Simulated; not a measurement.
# BaF2: the cost of one run

Method: DFT PBE, scalar-relativistic, plane waves, PAW.

**1. Starting point**

The structure is monoclinic, space group C2/m (No. 12). Conventional cell: a = 6.756 Å, b = 3.229 Å, c = 6.493 Å, α = 90.00°, β = 119.50°, γ = 90.00°. Ba (site symmetry 2/m) is surrounded by 4 F at 2.21 Å. Around F (site symmetry m) lie 2 Ba at 2.21 Å.

As a file:

```xyz
3
Lattice="3.3779 -1.6144 0.0000 3.3779 1.6144 0.0000 -3.1977 0.0000 5.6508" Properties=species:S:1:pos:R:3 pbc="T T T"
Ba    0.0000    0.0000    0.0000
F     4.1617    0.0000    1.2963
F    -0.6036    0.0000    4.3545
```

(A quick probe on a coarse mesh, which set the mesh and smearing, is not shown.)

**3. Coarse relaxation**

Input file input.yaml:

```yaml
crystal:
  lattice:
    - [3.377874864, -1.614371522, 0.0]
    - [3.377874864, 1.614371522, 0.0]
    - [-3.1976739149, 0.0, 5.6507749264]
  atoms:
    - { symbol: Ba, position: [0.0, 0.0, 0.0] }
    - { symbol: F, position: [0.7246, 0.7246, 0.2294] }
    - { symbol: F, position: [0.2754, 0.2754, 0.7706] }
basis:
  ecutwfc: 420
kpoints:
  mp_grid: { grid: [6, 6, 4] }
hamiltonian:
  xc: pbe
scf:
  occupations: { method: gaussian, width: 0.1 }
  lower_state_search: "off"
output:
  forces: true
  stress: true
  eigenvalues: true
relax:
  adjacent_minimum: "off"
  f_tol: 0.04
  max_steps: 70
  cell: { stress_tol: 0.4 }
```

Launch:

```console
$ dft run input.yaml --threads 1 --pin off --max-ram 2560MiB --backend cpu --events-out ev --progress --plain --runs-dir out
```

Q: Estimate wall time and peak memory on 1 thread of Arm Neoverse V1, shared host.

About 74 s, with a peak of 0.35 GiB.
